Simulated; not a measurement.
# ZrO2: the cost of one run

Computed with an electronic-structure code (DFT LDA, scalar-relativistic, plane waves, PAW, unless a step's input says otherwise).

72 further runs of the same task are left out: 72 set aside as unsound or not needed.

**1. Starting point**

The structure is orthorhombic, space group Pca2_1 (No. 29). Conventional cell: a = 5.213 Å, b = 5.015 Å, c = 5.030 Å, α = 90.00°, β = 90.00°, γ = 90.00°. Zr (site symmetry 1) has 7 O at 2.02 to 2.23 Å as nearest neighbours. O (site symmetry 1) is surrounded by 3 Zr at 2.02 to 2.14 Å. O (site symmetry 1) is surrounded by 4 Zr at 2.11 to 2.23 Å.

Coordinates:

```cif
data_structure
_symmetry_space_group_name_H-M 'Pca2_1'
_symmetry_Int_Tables_number 29
_cell_length_a 5.2135
_cell_length_b 5.0151
_cell_length_c 5.0301
_cell_angle_alpha 90.000
_cell_angle_beta 90.000
_cell_angle_gamma 90.000
_cell_volume 131.52
loop_
_atom_site_label
_atom_site_type_symbol
_atom_site_symmetry_multiplicity
_atom_site_Wyckoff_symbol
_atom_site_fract_x
_atom_site_fract_y
_atom_site_fract_z
_atom_site_occupancy
Zr1 Zr 4 a 0.96859 0.73230 0.75345 1
O1 O 4 a 0.63198 0.92830 0.89020 1
O2 O 4 a 0.76593 0.46059 0.00034 1
```

This cell was relaxed beforehand with the same method: volume 10.96 Å³/atom, gap on the mesh 3.90 eV.

**2. What is varied**

The energy is mapped over volume and the cell's shape.

- volume per atom: 11 values from 10.083 to 11.836 Å³
- stretch along c over the lengths across it, relative to the relaxed cell: 11 values from 0.834 to 1.200

Nothing else is relaxed (fractional coordinates fixed). Energies count from the relaxed crystal. Points are written as (first, second).

**3. The run at (10.083 Å³, 0.834)**

Contents of input.yaml:

```yaml
crystal:
  lattice:
    - [5.3877273532, 0.0, 0.0]
    - [0.0, 5.1826836571, 0.0]
    - [0.0, 0.0, 4.333219633]
  atoms:
    - { symbol: Zr, position: [0.9685897883, 0.7322953054, 0.7534542662] }
    - { symbol: Zr, position: [0.0314102117, 0.2677046946, 0.2534542662] }
    - { symbol: Zr, position: [0.4685897883, 0.2677046946, 0.7534542662] }
    - { symbol: Zr, position: [0.5314102117, 0.7322953054, 0.2534542662] }
    - { symbol: O, position: [0.6319809263, 0.9283033979, 0.8902034224] }
    - { symbol: O, position: [0.3680190737, 0.0716966021, 0.3902034224] }
    - { symbol: O, position: [0.1319809263, 0.0716966021, 0.8902034224] }
    - { symbol: O, position: [0.8680190737, 0.9283033979, 0.3902034224] }
    - { symbol: O, position: [0.7659258787, 0.4605949901, 0.0003423114] }
    - { symbol: O, position: [0.2340741213, 0.5394050099, 0.5003423114] }
    - { symbol: O, position: [0.2659258787, 0.5394050099, 0.0003423114] }
    - { symbol: O, position: [0.7340741213, 0.4605949901, 0.5003423114] }
basis:
  ecutwfc: 520.0
kpoints:
  mp_grid: { grid: [6, 6, 6] }
hamiltonian:
  xc: lda
  pseudopotentials: { kind: paw, paw: { folder: soft_1 } }
scf:
  occupations: { method: gaussian, width: 0.05 }
output:
  forces: true
  stress: true
  eigenvalues: true
```

Started as:

```console
$ dft run input.yaml --threads 4 --pin off --max-ram 8192MiB --backend cpu --events-out ev --progress --plain --runs-dir out
```

**Question.** How long does this run take on 4 threads of AMD EPYC 9R45 (Zen 5), shared host, and how much memory does it need?

About 5.4 s, with a peak of 0.8 GiB.
